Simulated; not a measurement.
# Cs2C: what a guessed cell relaxes into, part 3 of 3

Where does this trial cell of Cs2C go when cell and atoms are let free?

DFT PBE, scalar-relativistic, plane waves, PAW. Earlier steps stand in the parts before.

## (5) Full relaxation

The end of the coarse run is the new start.

The input, input.yaml:

```yaml
crystal:
  lattice:
    - [4.8051080742, 0.0, 0.0]
    - [-2.4025540371, 4.1613456602, 0.0]
    - [0.0, 0.0, 30.037288]
  atoms:
    - { symbol: Cs, position: [0.3333333333, 0.6666666667, 0.2449254869] }
    - { symbol: Cs, position: [0.6666666667, 0.3333333333, 0.3543296789] }
    - { symbol: C, position: [0.0, 0.0, 0.2996275829], spin: 2.0 }
  periodic: [true, true, false]
basis:
  ecutwfc: 420
kpoints:
  mp_grid: { grid: [12, 12, 1] }
hamiltonian:
  xc: pbe
scf:
  occupations: { method: gaussian, width: 0.1 }
output:
  forces: true
  stress: true
  eigenvalues: true
  populations: true
  write_density: true
  write_potential: true
  elf: true
  volumetric_format: npy
magnetization:
  spin_polarized: true
relax:
  adjacent_minimum: "off"
  f_tol: 0.01
  max_steps: 80
  cell: { stress_2d_tol: 0.02 }
```

On the command line:

```bash
$ dft run input.yaml --threads 1 --pin off --max-ram 2048MiB --backend cpu --events-out ev --progress --plain --runs-dir out
```

Standard output:

```text
Warning: RAYON_NUM_THREADS=1 ignored (pool sized by the plan → 1); use --threads N
Engine: dft, aarch64-unknown-linux-gnu
Pseudopotentials: kind: paw
Pseudopotential: Cs, paw, valence charge 9, recommended cutoff 420 eV (normal), Cs.paw
Pseudopotential: C, paw, valence charge 4, recommended cutoff 420 eV (normal), C.paw
Functional definition: PBE
  parameter kappa = 0.804
  parameter beta = 0.06672455060314922
  exchange = pbe_x(kappa = kappa, mu = beta*pi^2/3)
  correlation = pbe_c(beta = beta)
Crystal: 3 atoms, lattice volume = 600.617 Å³
Basis set: ecut = 420 eV, 11621 PW (Γ), exchange–correlation on 72×72×432 points (8 copies of the dense FFT grid, shifted against one another)
Bands: 16, of which v1, the nominal top of the filled ones, is band 11 counted from 1 (10 counted from 0)
Symmetry: 12 space group operations
Space group: P-3m1 (ITA 164), of the structure as read, at distance tolerance 8.4e-5 Å
Magnetic group: BNS 164.85 (UNI 1315), of the structure as read, at distance tolerance 8.4e-5 Å
k-points: 19 of 144
Non-local potential: Cs, projectors of the file, l = 0: 3, l = 1: 2, l = 2: 2, l = 3: 2
Non-local potential: C, projectors of the file, l = 0: 2, l = 1: 2, l = 2: 1
PAW form: soft (Blöchl's): semilocal exchange-correlation on the pseudo side does not see the compensation charge
PAW one-centre angular grid: Cs, 194 points (default); XC on 64 Gauss nodes
PAW one-centre angular grid: C, 110 points (default); XC on 64 Gauss nodes
Initial density: superposition of atomic densities (neutral atoms: chi_scale 0, normalization atom)
Starting moments: Σ|m| = 2 μB on 1 of 3 sites
Initial wavefunctions: pseudopotential atomic-orbital guess
Functional: x = pbe(κ = 0.804, μ = 0.2195149727645171), c = pbe(β = 0.06672455060314922)
SCF iter   1: F=—  HF=-11591.417895 eV  |F-HF|=—  |Δ(HF+E_count)|=         —  Δρ=1.39e-2 (↑1.39e-2 ↓1.19e-2)  dr2=1.25e1  dr2_m=2.46e-2  M=2.000 μB ∫|m|=2.039 μB  β_m=1.00  ethr=3.10e-3  ⟨swp⟩=14.7  Hψ=6028  notcnv=0
preconditioner: auto → LDOS  [metal: Δε(μ)=0.015 eV  Ē_g=9.774 eV  σ=0.100 eV  W_gap=0.08  n_scr=44 (ndim 8)  ℏωp=6.4 eV  f_vac=0.667  D(μ)=5.86/eV (n_scr^D=12)]
spin=Collinear: LDOS preconditioning applied to the charge; magnetization (m = ρ↑ − ρ↓) channel mixes plain (no charge-response kernel on spin).
SCF iter   2: F=—  HF=-11590.514886 eV  |F-HF|=—  |Δ(HF+E_count)|=   9.03e-1  Δρ=1.51e-2 (↑1.51e-2 ↓8.01e-3)  dr2=9.60e0  dr2_m=7.62e-2  M=2.000 μB ∫|m|=2.028 μB  β_m=1.00  ethr=3.10e-3  ⟨swp⟩=3.3  Hψ=1302  notcnv=0
SCF iter   3: F=—  HF=-11588.800115 eV  |F-HF|=—  |Δ(HF+E_count)|=    1.71e0  Δρ=8.02e-3 (↑8.02e-3 ↓7.62e-3)  dr2=1.43e1  dr2_m=2.10e-1  M=2.849 μB ∫|m|=2.881 μB  β_m=1.00  ethr=3.10e-3  ⟨swp⟩=8.9  Hψ=3697  notcnv=0  defer=8
SCF iter   4: F=—  HF=-11588.265430 eV  |F-HF|=—  |Δ(HF+E_count)|=   5.35e-1  Δρ=4.93e-3 (↑3.19e-3 ↓4.93e-3)  dr2=9.17e-1  dr2_m=1.72e-2  M=2.065 μB ∫|m|=2.422 μB  β_m=0.30  ethr=3.10e-3  ⟨swp⟩=6.8  Hψ=2323  notcnv=0  defer=23
SCF iter   5: F=—  HF=-11588.183810 eV  |F-HF|=—  |Δ(HF+E_count)|=   8.16e-2  Δρ=3.29e-3 (↑1.64e-3 ↓3.29e-3)  dr2=3.94e-1  dr2_m=1.95e-2  M=2.007 μB ∫|m|=2.335 μB  β_m=0.30  ethr=3.10e-3  ⟨swp⟩=5.1  Hψ=1504  notcnv=0  defer=21
SCF iter   6: F=—  HF=-11588.182864 eV  |F-HF|=—  |Δ(HF+E_count)|=   9.46e-4  Δρ=2.59e-3 (↑2.59e-3 ↓1.13e-3)  dr2=4.32e-1  dr2_m=4.82e-3  M=2.250 μB ∫|m|=2.552 μB  β_m=1.00  ethr=1.79e-3  ⟨swp⟩=6.3  Hψ=1494  notcnv=0  defer=24
SCF iter   7: F=—  HF=-11588.256412 eV  |F-HF|=—  |Δ(HF+E_count)|=   7.35e-2  Δρ=2.19e-3 (↑8.93e-4 ↓2.19e-3)  dr2=4.10e-1  dr2_m=4.36e-3  M=2.000 μB ∫|m|=2.299 μB  β_m=0.30  ethr=1.79e-3  ⟨swp⟩=6.7  Hψ=1884  notcnv=0  defer=16
SCF iter   8: F=—  HF=-11588.193423 eV  |F-HF|=—  |Δ(HF+E_count)|=   6.30e-2  Δρ=4.98e-4 (↑4.13e-4 ↓4.98e-4)  dr2=1.78e-2  dr2_m=7.32e-4  M=2.018 μB ∫|m|=2.420 μB  β_m=1.00  ethr=1.79e-3  ⟨swp⟩=3.1  Hψ=1042  notcnv=0  defer=15
SCF iter   9: F=—  HF=-11588.197198 eV  |F-HF|=—  |Δ(HF+E_count)|=   3.78e-3  Δρ=3.64e-4 (↑3.64e-4 ↓2.82e-4)  dr2=2.36e-2  dr2_m=1.51e-5  M=2.009 μB ∫|m|=2.412 μB  β_m=1.00  ethr=8.09e-5  ⟨swp⟩=2.7  Hψ=1195  notcnv=0  defer=16
SCF iter  10: F=—  HF=-11588.195009 eV  |F-HF|=—  |Δ(HF+E_count)|=   2.19e-3  Δρ=2.00e-4 (↑1.91e-4 ↓2.00e-4)  dr2=3.17e-4  dr2_m=1.88e-4  M=2.023 μB ∫|m|=2.448 μB  β_m=1.00  ethr=8.09e-5  ⟨swp⟩=3.0  Hψ=905  notcnv=0  defer=17
SCF iter  11: F=—  HF=-11588.195788 eV  |F-HF|=—  |Δ(HF+E_count)|=   7.79e-4  Δρ=7.45e-5 (↑7.12e-5 ↓7.45e-5)  dr2=1.67e-4  dr2_m=1.49e-5  M=2.025 μB ∫|m|=2.456 μB  β_m=1.00  ethr=1.44e-6  ⟨swp⟩=2.7  Hψ=1149  notcnv=0  defer=17
SCF iter  12: F=—  HF=-11588.196640 eV  |F-HF|=—  |Δ(HF+E_count)|=   8.51e-4  Δρ=1.18e-4 (↑1.18e-4 ↓1.18e-4)  dr2=2.94e-3  dr2_m=2.03e-6  M=2.015 μB ∫|m|=2.451 μB  β_m=0.30  ethr=7.59e-7  ⟨swp⟩=3.3  Hψ=1258  notcnv=0  defer=17
Mixer restart at iter 12: flushing history
spin-set hold released at iteration 12 (site moments contracting): the magnetisation degrees of freedom join the quasi-Newton model from the next iteration; the mixer history was flushed
SCF iter  13: F=—  HF=-11588.196479 eV  |F-HF|=—  |Δ(HF+E_count)|=   1.61e-4  Δρ=8.78e-5 (↑8.78e-5 ↓7.03e-5)  dr2=1.43e-3  dr2_m=9.88e-7  M=2.017 μB ∫|m|=2.455 μB  β_m=0.60  ethr=7.59e-7  ⟨swp⟩=2.4  Hψ=980  notcnv=0  defer=17
SCF iter  14: F=—  HF=-11588.196376 eV  |F-HF|=—  |Δ(HF+E_count)|=   1.02e-4  Δρ=2.29e-5 (↑2.29e-5 ↓1.32e-5)  dr2=2.69e-5  dr2_m=1.43e-6  M=2.019 μB ∫|m|=2.465 μB  β_m=0.65  ethr=7.59e-7  ⟨swp⟩=2.4  Hψ=1003  notcnv=0  defer=17
SCF iter  15: F=—  HF=-11588.196398 eV  |F-HF|=—  |Δ(HF+E_count)|=   2.15e-5  Δρ=1.45e-5 (↑6.69e-6 ↓1.45e-5)  dr2=2.30e-6  dr2_m=5.45e-7  M=2.020 μB ∫|m|=2.468 μB  β_m=0.82  ethr=1.22e-7  ⟨swp⟩=2.8  Hψ=903  notcnv=0  defer=17
SCF iter  16: F=—  HF=-11588.196402 eV  |F-HF|=—  |Δ(HF+E_count)|=   4.36e-6  Δρ=4.13e-6 (↑1.46e-6 ↓4.13e-6)  dr2=4.11e-7  dr2_m=3.61e-8  M=2.019 μB ∫|m|=2.468 μB  β_m=0.91  ethr=1.05e-8  ⟨swp⟩=2.9  Hψ=971  notcnv=0  defer=17
iter 17 did not close the SCF: its close was put off until two iterations running show no level that it waits for move by more than its bar (scf_convergence_deferred on its scf_iter line)
SCF iter  17: F=-11588.196403 eV  HF=-11588.196403 eV  |F-HF|=2.08e-8  |Δ(HF+E_count)|=   6.95e-7  Δρ=6.11e-7 (↑6.11e-7 ↓5.96e-7)  dr2=3.86e-8  dr2_m=4.68e-10  M=2.019 μB ∫|m|=2.468 μB  β_m=0.96  ethr=4.55e-10  ⟨swp⟩=22.1  Hψ=7698  notcnv=0
SCF iter  18: F=-11588.196403 eV  HF=-11588.196403 eV  |F-HF|=5.68e-9  |Δ(HF+E_count)|=   5.12e-8  Δρ=1.52e-7 (↑1.46e-7 ↓1.52e-7)  dr2=9.65e-10  dr2_m=2.82e-11  M=2.019 μB ∫|m|=2.469 μB  ethr=1.75e-10  ⟨swp⟩=8.2  Hψ=3919  notcnv=0
SCF 1 converged in 18 iterations: F = -11588.196403 eV  dr2 = 9.65e-10
relax step   1: F+E_penalty+E_count = -11588.19640308 eV  Δ(F+E_penalty+E_count) = +0.000e0 eV  max|allowed force component| = 1.448e-2 eV/Å  Δτ_max = 0.0000 Å  P = +0.025 N/m  Ω = 600.617 Å³  fix = [c, alpha, beta]  reactions: c +0.000 N/m  (18 SCF iters, dr2 threshold 1.00e-7 eV, accepted)
[... 15 lines left out ...]
relax step   2: F+E_penalty+E_count = -11588.19649181 eV  Δ(F+E_penalty+E_count) = -8.873e-5 eV  max|allowed force component| = 1.133e-2 eV/Å  Δτ_max = 0.0183 Å  P = +0.048 N/m  Ω = 601.756 Å³  energy of the carried Pulay correction = -5.538e-5 eV  fix = [c, alpha, beta]  reactions: c +0.000 N/m  (7 SCF iters, dr2 threshold 1.31e-8 eV, accepted)
[... 11 lines left out ...]
relax step   3: F+E_penalty+E_count = -11588.19657570 eV  Δ(F+E_penalty+E_count) = -8.389e-5 eV  max|allowed force component| = 2.110e-3 eV/Å  Δτ_max = 0.0056 Å  P = +0.033 N/m  Ω = 601.988 Å³  energy of the carried Pulay correction = -6.665e-5 eV  fix = [c, alpha, beta]  reactions: c +0.000 N/m  (6 SCF iters, dr2 threshold 8.02e-9 eV, accepted)
[... 12 lines left out ...]
relax step   4: F+E_penalty+E_count = -11588.19658236 eV  Δ(F+E_penalty+E_count) = -6.657e-6 eV  max|allowed force component| = 8.430e-4 eV/Å  Δτ_max = 0.0008 Å  P = +0.021 N/m  Ω = 602.756 Å³  energy of the carried Pulay correction = -1.040e-4 eV  fix = [c, alpha, beta]  reactions: c +0.000 N/m  (6 SCF iters, dr2 threshold 1.53e-9 eV, accepted)
[... 12 lines left out ...]
relax step   5: F+E_penalty+E_count = -11588.19655714 eV  Δ(F+E_penalty+E_count) = +2.522e-5 eV  max|allowed force component| = 2.956e-4 eV/Å  Δτ_max = 0.0023 Å  P = +0.007 N/m  Ω = 604.167 Å³  energy of the carried Pulay correction = -1.723e-4 eV  fix = [c, alpha, beta]  reactions: c +0.000 N/m  (6 SCF iters, dr2 threshold 6.13e-10 eV, accepted)
[... 13 lines left out ...]
relax step   6: F+E_penalty+E_count = -11588.19673310 eV  Δ(F+E_penalty+E_count) = -1.760e-4 eV  max|allowed force component| = 3.123e-4 eV/Å  Δτ_max = 0.0000 Å  P = +0.008 N/m  Ω = 604.167 Å³  fix = [c, alpha, beta]  reactions: c +0.000 N/m  stress off target by 8.32e-3 N/m on what of the cell is left free  SCF on the basis re-selected at this cell (its energy is not comparable with the rows above)  (7 SCF iters)
basis re-selected at this cell: Δ(F+E_penalty+E_count) = -1.760e-4 eV, ΔP = +0.002 N/m vs the last step (what re-selecting the basis moved, of the pressure what is left beyond the Pulay correction that the steps carried, after the strain that the cell walked since its last selection, with what the two solves' SCF thresholds leave and, on support functions, any second-order correction that the steps lacked; it is no measure of the basis error at this ecutwfc). This SCF's stress stands 8.32e-3 N/m from its target on what of the cell is left free (relax.cell.stress_2d_tol is 2.00e-2 N/m) and its largest allowed force component is 3.12e-4 eV/Å (relax.f_tol is 1.00e-2 eV/Å): within both
WARN: The input density's exchange-correlation potential varies sharply where the density is thin. Do not read a vacuum level from v_tot or v_xc, or from such a field of the output density. On a cell that repeats whose density bears no net charge and no dipole along the vacuum's axis use v_es (v_loc + v_h of the components); under efield.dipole_correction with no amplitude use v_es + v_field, which holds any external_charges[].barrier, or the levels of the report's work_function block, which leave it out; under a non-zero efield.amplitude the vacuum is tilted and has no level; on a cell that repeats and bears such a dipole with no correction it is tilted too, and efield.dipole_correction with no amplitude gives each side of its ramp a level where efield: is served; in a cell that repeats whose density bears a net charge (total_charge, or a fill off its count) it is curved and has none; of a slab under crystal.periodic whose density bears no net charge use v_es, which has a level on each side, short of where the two are joined; of another it falls or rises all the way out and has none; of a slab beside external_charges read slab_vacuum_level instead, which it has where they leave it neutral. The grid or the basis barely resolves most such structure, and the values can differ between equally converged runs; as a rule a tighter scf.convergence.dr2_threshold does not remove it. Where the density itself ripples (under the LDA too) a higher basis.ecutwfc lessens it. The files hold the spikes' plane waves up to the density's cutoff. Files: v_tot and the like, and their columns of v_z.tsv (output.write_potential); v_xc and the like, and their columns of v_comp_z.tsv (output.write_potential_components); where files of the output density stand in their place, no point of their own thin density is over the threshold below, and this is of outcome.potential() and, of a run that writes arrays (npy), the arrays of these names. Measured: with its Gaussian average of σ = 0.25 Å subtracted twice, the exchange-correlation potential is over 0.1 eV at 2 of the grid points where the equally averaged density (valence and model cores) is under 1e-3 e/Å³, and 0.123 eV at the most among them, at an averaged density of 1.2e-9 e/Å³. See output.write_potential in the manual, Limitations
SCF converged after 7 iterations
Magnetization: 2.0176 μB (12.0088 up, 9.9912 down)
Absolute magnetization: 2.4618 μB (∫|ρ↑−ρ↓|, with the PAW one-centre terms)
Spin contamination: 0.1997 ħ² per cell (⟨S²⟩ above its minimum at these occupations)
Per-site moments (μB) at R_I (Å): [(0.05070623844761811, 1.3299580478270356), (0.050706238447618034, 1.329958047827036), (1.8143779104552586, 1.3299580478270356)]
Free energy (F): -11588.196733 eV
Harris-Foulkes:  -11588.196733 eV  (|F-HF|=1.82e-11)
Internal energy: -11588.187058 eV  (E = F + TS)
E sigma→0 (E₀):  -11588.191895 eV
Entropy (-TS):   -0.009675 eV (-3.225 meV/atom)
Fermi energy:    -1.826498 eV
--- Per-component energies (eV) ---
  E_band       = -269.455384
  E_kinetic    = 364.574713
  E_local      = -13037.478525  (includes V_loc(G=0)·N_el)
  E_nonlocal   = 88.616751
  E_hartree    = 6335.138274
  E_xc         = -393.942207
  E_vxc        = -308.757831  (∫ρ·V_xc dr)
  E_paw        = -10231.462566  (= ΣΔE_a)
  E_vpaw       = -46.687070  (= ΣTr[D̂ρ^β])
  E_aug_tail   = 0.000001  (compensation charges beyond the density's cutoff)
  E_ewald      = 5286.366501
  E_smearing   = -0.009675  (= −TS)
  E_closure    = -0.000000  (closes the sum)
  Σ components = -11588.196733   (vs F -11588.196733, Δ=0.00e0)
--- Forces (eV/Å), atoms counted from 1 ---
  atom   1  Cs     0.00000000     0.00000000     0.00031228
  atom   2  Cs    -0.00000000    -0.00000000    -0.00031228
  atom   3  C      0.00000000    -0.00000000     0.00000000
  max |Σ_I F_I| component: 8.67e-19 eV/Å
--- 2D stress c σ (N/m, compression-positive) ---
        0.008324       0.000000      -0.000000
        0.000000       0.008324      -0.000000
       -0.000000      -0.000000       0.000000
  P = ½ c Tr σ = 0.0083 N/m
--- Band table (eV; the first three rows and the last of 38) ---
  k-point 0 ↑: bands = ["-24.7829", "-24.7119", "-12.4690", "-11.4650", "-11.4650", "-11.4608", "-11.3843", "-11.3843", "-10.5502", "-3.6724", "-3.2550", "-3.2550", "-1.8495", "-1.3793 (-1.3800°)", "-0.1013", "0.2554"]
  k-point 1 ↑: bands = ["-24.7801", "-24.7113", "-12.4678", "-11.5284", "-11.4795", "-11.4414", "-11.4162", "-11.3825", "-10.5159", "-3.6181", "-3.2885", "-3.2401", "-1.7385", "-1.3456 (-1.3462°)", "-0.0178", "0.2872"]
  k-point 2 ↑: bands = ["-24.7722", "-24.7098", "-12.4689", "-11.6413", "-11.5138", "-11.4994", "-11.4224", "-11.3827", "-10.4480", "-3.5052", "-3.3133", "-3.2009", "-1.4706 (-1.4708°)", "-1.2351 (-1.2356°)", "0.2081", "0.3489"]
  k-point 18 ↓: bands = ["-24.6874", "-24.6874", "-11.9762", "-11.8174", "-11.8174", "-11.5445", "-11.4475", "-11.4475", "-8.3985", "-1.4195", "-1.4195", "-1.1955", "0.0735", "0.0735", "0.1099", "0.5818"]
  ° read free of the cell's end (the report's vacuum.weakly_bound_levels)
--- Relaxed structure (5 steps of the walk, 5 accepted, 1 SCFs on fresh bases) ---
  F+E_penalty+E_count = -11588.19673310 eV   max|allowed force component| = 3.123e-4 eV/Å   (the final SCF, on the basis selected at the relaxed cell)
  cell:  # Å, volume = 604.1669 Å³
    - [4.81928684452333, 0.0, 1.1166052109277676e-128]
    - [-2.409643422261665, 4.17362483548135, 7.623410866872144e-129]
    - [6.980028707984767e-128, 9.532626742831472e-128, 30.037288]
  atoms:
    - { symbol: Cs, position: [0.33333333333333337, 0.6666666666666667, 0.24539907286463927] }
    - { symbol: Cs, position: [0.6666666666666667, 0.33333333333333337, 0.35385609293536074] }
    - { symbol: C, position: [4.850080200344091e-35, 2.571190109127799e-35, 0.2996275829] }
--- Löwdin populations: 3 sites ---
  site symbol       q [e]    m [muB]
     0     Cs      8.3418    -0.1132
     1     Cs      8.3418    -0.1132
     2      C      5.0414     2.2134
  spilling = 0.012497 (of n_electrons = 22.000000)
```

It took 3.1 min on 1 thread of Arm Neoverse V2, shared host; peak memory 0.92 GiB.

The steps of the relaxation:

| step | energy from step 1 (eV/cell) | largest force component (eV/Å) | area (Å²) |
| --- | --- | --- | --- |
| 1 | 0.0000 | 0.0145 | 19.996 |
| 2 | -0.0001 | 0.0113 | 20.034 |
| 3 | -0.0002 | 0.0021 | 20.041 |
| 4 | -0.0002 | 0.0008 | 20.067 |
| 5 | -0.0002 | 0.0003 | 20.114 |
| 6 | -0.0003 | 0.0003 | 20.114 |

Step 1 is the start. The plane-wave basis is chosen anew at step 6, where the geometry repeats and the energy can jump.

|  | before | after |
| --- | --- | --- |
| a (Å) | 4.805 | 4.819 |
| b (Å) | 4.805 | 4.819 |
| γ (°) | 120.0 | 120.0 |
| area (Å²/atom) | 6.67 | 6.70 |
| thickness between outermost nuclei (Å) | 3.29 | 3.26 |
| shortest distance (Å) | 3.224 | 3.224 |
| layer group | p-3m1 (No. 72) | p-3m1 (No. 72) |

By site:

| atom | moment in the atom's sphere (μB) | Löwdin electrons |
| --- | --- | --- |
| Cs1 | 0.05 | 8.34 |
| Cs2 | 0.05 | 8.34 |
| C3 | 1.81 | 5.04 |

The Löwdin counts miss 0.28 of the 22 electrons, which the atomic orbitals do not span, so they are no charges.

Density in a lattice plane of the grid's cell (edges 4.82 and 30.04 Å, at 0.000 of the third edge), which holds C.

Values in e/Å³, 12 rows by 6 columns:
```
0.00 0.00 0.00 0.00 0.00 0.00
0.00 0.00 0.00 0.00 0.00 0.00
0.00 0.00 0.00 0.00 0.00 0.00
0.00 0.00 0.00 0.00 0.00 0.00
0.00 0.00 0.00 0.00 0.00 0.00
0.00 0.00 0.00 0.00 0.00 0.00
0.00 0.00 0.01 0.01 0.01 0.00
0.30 0.13 0.07 0.11 0.07 0.13
0.07 0.05 0.08 0.18 0.08 0.05
0.00 0.00 0.00 0.00 0.00 0.00
0.00 0.00 0.00 0.00 0.00 0.00
0.00 0.00 0.00 0.00 0.00 0.00
```
Columns run along the first of these edges and rows up along the second, over one cell in 6 and 12 even steps from the bottom left corner. Atoms in the plane (fractional): C at (0.00, 0.30).

ELF in the same plane.

Ten even steps from '0' (0.00) to '9' (0.85):
```
000000
000000
000000
000000
000000
000000
000000
000000
000000
000000
221012
100100
612721
092029
622722
100100
221012
000000
000000
000000
```
Columns run along the first of these edges and rows up along the second, over one cell in 6 and 20 even steps from the bottom left corner. Atoms in the plane (fractional): C at (0.00, 0.30).

Both are smooth fields of the valence electrons: close to the nuclei they are not physical.

Spin density (up less down) in a lattice plane of the grid's cell (edges 4.82 and 30.04 Å, at 0.000 of the third edge), which holds C.

Ten even steps from '0' (0.00 e/Å³) to '9' (0.91 e/Å³):
```
000000
000000
000000
000000
000000
000000
000000
000000
000000
000000
000000
000000
000000
920002
000000
000000
000000
000000
000000
000000
```
Columns run along the first of these edges and rows up along the second, over one cell in 6 and 20 even steps from the bottom left corner. Atoms in the plane (fractional): C at (0.00, 0.30).

Maxima of ELF outside the ion cores: 0.86 in the shell around C, 0.8 Å from C.

## (6) Outcome

This closing draws on all 3 parts. Changes of volume or cell count from the first structure of part 1.

```
                              quantity                                 value
symmetry at the end (tolerance 0.05 Å)            layer group p-3m1 (No. 72)
                          relaxed cell  a = 4.819 Å, b = 4.819 Å, γ = 120.0°
                                  area                          6.70 Å²/atom
    thickness between outermost nuclei                                3.26 Å
              energy over the elements                         +1.43 eV/atom
                       gap on the mesh                          none (metal)
                          total moment                          2.02 μB/cell
```

**Reading.** The layer group p-3m1 (No. 72) is kept, and the area per atom grows by 36.7 % from the first guess. The formation energy is positive, so the separate elements lie lower. No finished test with a distortion of lower symmetry is shown, so the end may be a saddle point. Other magnetic orders were not searched.
